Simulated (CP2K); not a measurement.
# Re2O7 (rhenium heptoxide) at GFN1-xTB, part 2 of 2

CP2K 2026.2.

### Step 3. The distorted shape, same level

molecule.pdb

```
HETATM    1 O    MOL A   1      -2.241  -1.827  -0.200  1.00  0.00           O
HETATM    2 Re   MOL A   1      -0.838  -1.343  -1.009  1.00  0.00          RE
HETATM    3 O    MOL A   1       0.212  -2.670  -1.161  1.00  0.00           O
HETATM    4 O    MOL A   1      -1.246  -0.754  -2.543  1.00  0.00           O
HETATM    5 O    MOL A   1       0.003   0.017  -0.004  1.00  0.00           O
HETATM    6 Re   MOL A   1       0.820   1.338   0.983  1.00  0.00          RE
HETATM    7 O    MOL A   1       2.405   1.557   0.442  1.00  0.00           O
HETATM    8 O    MOL A   1       0.005   2.807   0.818  1.00  0.00           O
HETATM    9 O    MOL A   1       0.877   0.895   2.617  1.00  0.00           O
END
```

calc.inp

```
&GLOBAL
    PROJECT calc
    RUN_TYPE ENERGY_FORCE
    PRINT_LEVEL MEDIUM
&END GLOBAL

&FORCE_EVAL
    METHOD QUICKSTEP
    &DFT
        &QS
            METHOD XTB
            EPS_DEFAULT 1.0E-10
            &XTB
                GFN_TYPE 1
                CHECK_ATOMIC_CHARGES F
            &END XTB
        &END QS
        # isolated system
        &POISSON
            PERIODIC NONE
            POISSON_SOLVER ANALYTIC
        &END POISSON
        # SCF settings
        &SCF
            SCF_GUESS ATOMIC
            EPS_SCF 1.0E-07
            MAX_SCF 40
            &OT
                MINIMIZER CG
                PRECONDITIONER FULL_SINGLE_INVERSE
            &END OT
            &OUTER_SCF
                EPS_SCF 1.0E-07
                MAX_SCF 10
            &END OUTER_SCF
        &END SCF
        # extra output
        &PRINT
            &MOMENTS
                PERIODIC F
                REFERENCE COM
                MAX_MOMENT 1
            &END MOMENTS
            &MO_CUBES
                NLUMO 3
                NHOMO -1
                WRITE_CUBE F
            &END MO_CUBES
            &HIRSHFELD OFF
            &END HIRSHFELD
        &END PRINT
    &END DFT
    &SUBSYS
        # vacuum box
        &CELL
            ABC 14.6 15.5 15.2
            PERIODIC NONE
        &END CELL
        &TOPOLOGY
            COORD_FILE_NAME molecule.pdb
            COORD_FILE_FORMAT PDB
            CONN_FILE_FORMAT OFF
            &CENTER_COORDINATES
            &END CENTER_COORDINATES
        &END TOPOLOGY
    &END SUBSYS
    &PRINT
        &FORCES ON
        &END FORCES
    &END PRINT
&END FORCE_EVAL
```

Launch:

```console
OMP_NUM_THREADS=1 cp2k.psmp -i calc.inp > calc.out 2>&1
```

The log of the run:

```text
CP2K| version string:                                       CP2K version 2026.2
 CP2K| Input file name                                                  calc.inp

 GLOBAL| Basis set file name                                           BASIS_SET
 GLOBAL| Potential file name                                           POTENTIAL
 GLOBAL| Coordinate file name                                       molecule.pdb
 GLOBAL| Method name                                                        CP2K
 GLOBAL| Project name                                                       calc
 GLOBAL| Run type                                                   ENERGY_FORCE
 GLOBAL| FFT library                                                       FFTW3
 GLOBAL| Diagonalization library                                       ScaLAPACK
 GLOBAL| Global print level                                               MEDIUM
 GLOBAL| Total number of message passing processes                             1
 GLOBAL| Number of threads for this process                                    1
 GLOBAL| CPU model name                                                  UNKNOWN

 CELL| Volume [angstrom^3]:                                          3439.760000
 CELL| Vector a [angstrom]:      14.600     0.000     0.000   |a| =    14.600000
 CELL| Vector b [angstrom]:       0.000    15.500     0.000   |b| =    15.500000
 CELL| Vector c [angstrom]:       0.000     0.000    15.200   |c| =    15.200000
 CELL| Angle (b,c), alpha [degree]:                                    90.000000
 CELL| Angle (a,c), beta  [degree]:                                    90.000000
 CELL| Angle (a,b), gamma [degree]:                                    90.000000
 CELL| Numerically orthorhombic:                                             YES
 CELL| Periodicity                                                          NONE

 xTB| Parameter file                                             xTB1_parameters
 xTB| Basis expansion STO-NG                                                   6
 xTB| Basis expansion STO-NG for Hydrogen                                      4
 xTB| Repulsive pair potential accuracy                               0.1000E-09
 xTB| Repulsive enhancement factor                                      0.000000
 xTB| Halogen interaction potential                                            T
 xTB| Halogen interaction potential cutoff radius                         20.000
 xTB| Nonbonded interactions                                                   F
 xTB| vdW potential type:                                              DFTD3(BJ)
 xTB| D3 Dispersion: Parameter                                         dftd3.dat
 xTB| Huckel constants ks kp kd                        1.850     2.250     2.000
 xTB| Huckel constants ksp k2sh                                  2.080     2.850
 xTB| Mataga-Nishimoto exponent                                            2.000
 xTB| Repulsion potential exponent                                         1.500
 xTB| Coordination number scaling kcn(s) kcn(p) kc     0.006    -0.003    -0.005
 xTB| Electronegativity scaling                                           -0.007
 xTB| Halogen potential scaling kxr kx2                          1.300     0.440
 xTB| SCC mixer:                                                       AUTO
 xTB| tblite accuracy:                                                 1.000E+00
 xTB| tblite SCC mixer damping:                                            0.400
 xTB| tblite SCC mixer iterations:                                           250
 xTB| tblite SCC mixer memory:                                               250
 xTB| tblite SCC mixer solver:                                         GVD
 xTB| tblite SCC mixer omega0:                                         1.000E-02
 xTB| tblite SCC mixer min weight:                                     1.000E+00
 xTB| tblite SCC mixer max weight:                                     1.000E+05
 xTB| tblite SCC mixer weight factor:                                  1.000E-02

 vdW POTENTIAL|                                                   Pair Potential
 vdW POTENTIAL|          DFT-D3 (Version 3.1)
 vdW POTENTIAL|          Potential Form: S. Grimme et al, JCP 132: 154104 (2010)
 vdW POTENTIAL|          BJ Damping: S. Grimme et al, JCC 32: 1456 (2011)
 vdW POTENTIAL|          Cutoff Radius [Bohr]:                             15.00
 vdW POTENTIAL|          s6 Scaling Factor:                               1.0000
 vdW POTENTIAL|          a1 Damping Factor:                               0.6300
 vdW POTENTIAL|          s8 Scaling Factor:                               2.4000
 vdW POTENTIAL|          a2 Damping Factor:                               5.0000
 vdW POTENTIAL|          Cutoff for CN calculation:                   0.1000E-05

 ATOMIC KIND INFORMATION

  1. Atomic kind: O                                     Number of atoms:       7

     Orbital Basis Set                                             Oxygen_STO-6G

       Number of orbital shell sets:                                           2
       Number of orbital shells:                                               2
       Number of primitive Cartesian functions:                               12
       Number of Cartesian basis functions:                                    4
       Number of spherical basis functions:                                    4
       Norm type:                                                              2

     AE Potential information for                                         Oxygen
       Gaussian exponent of the core charge distribution:               3.753049
       Electronic configuration (s p d ...):                       2   4   0   0

  2. Atomic kind: RE                                    Number of atoms:       2

     Orbital Basis Set                                            Rhenium_STO-6G

       Number of orbital shell sets:                                           3
       Number of orbital shells:                                               3
       Number of primitive Cartesian functions:                               18
       Number of Cartesian basis functions:                                   10
       Number of spherical basis functions:                                    9
       Norm type:                                                              2

     AE Potential information for                                        Rhenium
       Gaussian exponent of the core charge distribution:               1.220703
       Electronic configuration (s p d ...):                       2   0   5   0

 MOLECULE KIND INFORMATION

 All atoms are their own molecule, skipping detailed information

 TOTAL NUMBERS AND MAXIMUM NUMBERS

  Total number of            - Atomic kinds:                                   2
                             - Atoms:                                          9
                             - Shell sets:                                    20
                             - Shells:                                        20
                             - Primitive Cartesian functions:                120
                             - Cartesian basis functions:                     48
                             - Spherical basis functions:                     46

  Maximum angular momentum of the orbital basis functions:                     2

 MODULE QUICKSTEP: ATOMIC COORDINATES IN ANGSTROM

   Atom Kind Element         X             Y             Z       Z(eff)     Mass
      1    1 O     8      4.977000      5.854500      7.363000   6.0000  15.9994
      2    2 RE   75      6.380000      6.338500      6.554000   7.0000 186.2070
      3    1 O     8      7.430000      5.011500      6.402000   6.0000  15.9994
[... 5 lines of this table left out ...]
      9    1 O     8      8.095000      8.576500     10.180000   6.0000  15.9994

 SCF PARAMETERS         Density guess:                                    ATOMIC
                        --------------------------------------------------------
                        max_scf:                                              40
                        max_scf_history:                                       0
                        max_diis:                                              4
                        --------------------------------------------------------
                        eps_scf:                                        1.00E-07
                        eps_scf_history:                                0.00E+00
                        eps_diis:                                       0.00E+00
                        eps_eigval:                                     1.00E-05
                        --------------------------------------------------------
                        level_shift [a.u.]:                             0.000000
                        --------------------------------------------------------
                        Outer loop SCF in use
                        No variables optimised in outer loop
                        eps_scf                                         1.00E-07
                        max_scf                                               10
                        No outer loop optimization
                        step_size                                       5.00E-01

 PW_GRID| Information for grid number                                          1
 PW_GRID| Cutoff [a.u.]                                                      1.0
 PW_GRID| spherical cutoff:                                                   NO
 PW_GRID|   Bounds   1             -7       7                Points:          15
 PW_GRID|   Bounds   2             -7       7                Points:          15
 PW_GRID|   Bounds   3             -7       7                Points:          15
 PW_GRID| Volume element (a.u.^3)   6.878         Volume (a.u.^3)     23212.6514
 PW_GRID| Grid span                                                    FULLSPACE

 POISSON| Solver                                                        ANALYTIC
 POISSON| Periodicity                                                       NONE

 Extrapolation method: initial_guess

 Number of electrons:                                                         56
 Number of occupied orbitals:                                                 28
 Number of molecular orbitals:                                                28

 Number of orbital functions:                                                 46
 Number of independent orbital functions:                                     46

 SCF WAVEFUNCTION OPTIMIZATION

  ----------------------------------- OT ---------------------------------------
  Minimizer      : CG                  : conjugate gradient
  Preconditioner : FULL_SINGLE_INVERSE : inversion of
                                         H + eS - 2*(Sc)(c^T*H*c+const)(Sc)^T
  Precond_solver : DEFAULT
  Line search    : 2PNT                : 2 energies, one gradient
  stepsize       :    0.08000000                  energy_gap     :    0.08000000
  eps_taylor     :   0.10000E-15                  max_taylor     :             4
  ----------------------------------- OT ---------------------------------------

  Step     Update method      Time    Convergence         Total energy    Change
  ------------------------------------------------------------------------------
     1 OT CG       0.80E-01    0.0     0.56722343       -27.3464105719 -2.73E+01
     - OT LS       0.44E-01    0.0                      -30.1578068006
     2 OT CG       0.44E-01    0.0     0.12566311       -36.8714565562 -9.53E+00
[... 57 lines of this table left out ...]
    31 OT CG       0.49E-01    0.0     0.00000009       -37.2738410549 -2.61E-12

  *** SCF run converged in    31 steps ***

  Core Hamiltonian energy:                                    -37.87425707833570
  Repulsive potential energy:                                   0.14277532081211
  Electronic energy:                                            0.41599571805985
  DFTB3 3rd order energy:                                       0.04592260329954
  Dispersion energy:                                           -0.00427761874573
  Correction for halogen bonding:                               0.00000000000000

  Total energy:                                               -37.27384105490992

  outer SCF iter =    1 RMS gradient =   0.88E-07 energy =        -37.2738410549
  outer SCF loop converged in   1 iterations or   61 steps

 MULLIKEN POPULATION ANALYSIS

  # Atom   Element   Kind        Atomic population                    Net charge
       1     O          1                 6.358502                     -0.358502
       3     O          1                 6.360073                     -0.360073
       4     O          1                 6.360174                     -0.360174
[... 5 lines of this table left out ...]
       6     RE         2                 5.679559                      1.320441
 # Total charge                          56.000000                      0.000000

 TB_DIPOLE| Dipole type                                             non-periodic
 TB_DIPOLE| Ref. Point [Bohr]      13.62790407      14.51385962      14.27117721
 TB_DIPOLE| Moment [a.u.]          -0.08459394      -0.08824821      -0.08361614
 TB_DIPOLE| Moment [Debye]         -0.21501632      -0.22430457      -0.21253102
 TB_DIPOLE| Derivative [a.u.]       0.00000000       0.00000000       0.00000000

 -------------------------------------------------------------------------------
 ----                             MULTIGRID INFO                            ----
 -------------------------------------------------------------------------------
 total grid count     :           930              cutoff [a.u.]            1.00

 PW_GRID| Information for grid number                                          2
 PW_GRID| Cutoff [a.u.]                                                      1.0
 PW_GRID| spherical cutoff:                                                   NO
 PW_GRID|   Bounds   1             -7       7                Points:          15
 PW_GRID|   Bounds   2             -7       7                Points:          15
 PW_GRID|   Bounds   3             -7       7                Points:          15
 PW_GRID| Volume element (a.u.^3)   6.878         Volume (a.u.^3)     23212.6514
 PW_GRID| Grid span                                                    FULLSPACE

 POISSON| Solver                                                        ANALYTIC
 POISSON| Periodicity                                                       NONE

  Eigenvalues of the occupied subspace spin            1
 ---------------------------------------------
      -0.93310182     -0.90020100     -0.87441763     -0.85449314
      -0.85367119     -0.84909037     -0.84865513     -0.72523598
      -0.70720197     -0.70712376     -0.69414106     -0.69344689
      -0.68953512     -0.68875596     -0.68861449     -0.67666003
      -0.67304315     -0.67283692     -0.65751627     -0.64542735
      -0.64365127     -0.64357928     -0.62934300     -0.62903383
      -0.62318727     -0.62294162     -0.61836084     -0.61257108
 Fermi Energy [eV] :  -16.668907

 ENERGY| Total FORCE_EVAL ( QS ) energy [hartree]            -37.273841054910264

 FORCES| Atomic forces [hartree/bohr]
 FORCES|   Atom     x               y               z               |f|
 FORCES|      1  2.52346536E-02  7.63243608E-03 -1.60292750E-02   3.08541647E-02
 FORCES|      2  6.69688755E-03  1.57346339E-03  2.93299075E-03   7.47840389E-03
 FORCES|      3 -2.44637210E-02  2.92437159E-02  2.32514818E-03   3.81978387E-02
[... 6 lines of this table left out ...]
 FORCES| Sum     1.54824070E-16  2.60208521E-17  1.24900090E-16
 FORCES| Total atomic force                                       2.00618070E-16

 MEMORY| Estimated peak process memory [MiB]                                 153

 -------------------------------------------------------------------------------
 ----                             MULTIGRID INFO                            ----
 -------------------------------------------------------------------------------
 total grid count     :          6172              cutoff [a.u.]            1.00

 -------------------------------------------------------------------------------
 -                                                                             -
 -                                T I M I N G                                  -
 -                                                                             -
 -------------------------------------------------------------------------------
 SUBROUTINE                       CALLS  ASD         SELF TIME        TOTAL TIME
                                MAXIMUM       AVERAGE  MAXIMUM  AVERAGE  MAXIMUM
 CP2K                                 1  1.0    0.008    0.008    0.659    0.659
 qs_forces                            1  2.0    0.000    0.000    0.537    0.537
 qs_energies                          1  3.0    0.000    0.000    0.534    0.534
 scf_env_do_scf                       1  4.0    0.000    0.000    0.519    0.519
 scf_env_do_scf_inner_loop           61  5.0    0.004    0.004    0.500    0.500
 qs_scf_new_mos                      61  6.0    0.000    0.000    0.461    0.461
 qs_scf_loop_do_ot                   61  7.0    0.000    0.000    0.461    0.461
 ot_scf_mini                         61  8.0    0.001    0.001    0.432    0.432
 dbcsr_multiply_generic             900 10.8    0.024    0.024    0.363    0.363
 ot_mini                             61  9.0    0.000    0.000    0.183    0.183
 qs_ot_get_p                         62  9.0    0.000    0.000    0.175    0.175
 qs_ot_get_derivative                31 10.0    0.000    0.000    0.162    0.162
 make_m2s                          1800 11.8    0.011    0.011    0.144    0.144
 qs_ot_get_derivative_diag           30 11.0    0.001    0.001    0.123    0.123
 qs_init_subsys                       1  2.0    0.004    0.004    0.111    0.111
 -------------------------------------------------------------------------------

 -------------------------------------------------------------------------------
```

It took 1.1 s on 1 thread of Arm Neoverse N1, shared host; peak memory 0.15 GiB.

### Step 4. Outcome

What follows sums up all 2 parts.

At GFN1-xTB:

| quantity | value |
| --- | --- |
| first shape: total energy | -37.27470 Eh |
| first shape: dipole moment (from atomic charges alone) | 0.01 D |
| first shape: HOMO energy | -16.75 eV |
| first shape: dispersion energy | -11.22 kJ/mol |
| first shape: largest force on an atom | 1.600 eV/Å |
| distorted shape: total energy | -37.27384 Eh |
| distorted shape: dipole moment (from atomic charges alone) | 0.38 D |
| distorted shape: HOMO energy | -16.67 eV |
| distorted shape: dispersion energy | -11.23 kJ/mol |
| distorted shape: largest force on an atom | 1.964 eV/Å |
| energy change with the atoms displaced | 0.023 eV |

With the atoms displaced the energy rises by 0.02 eV (2.2 kJ/mol). The first shape isn't relaxed at this level, so the change isn't measured from a minimum. The largest force (first shape) is 1.60 eV/Å: the shape isn't a stationary point for this species at this level. The dipole (distorted shape) comes from point charges on the atoms alone, without atomic dipoles, so it is partial.
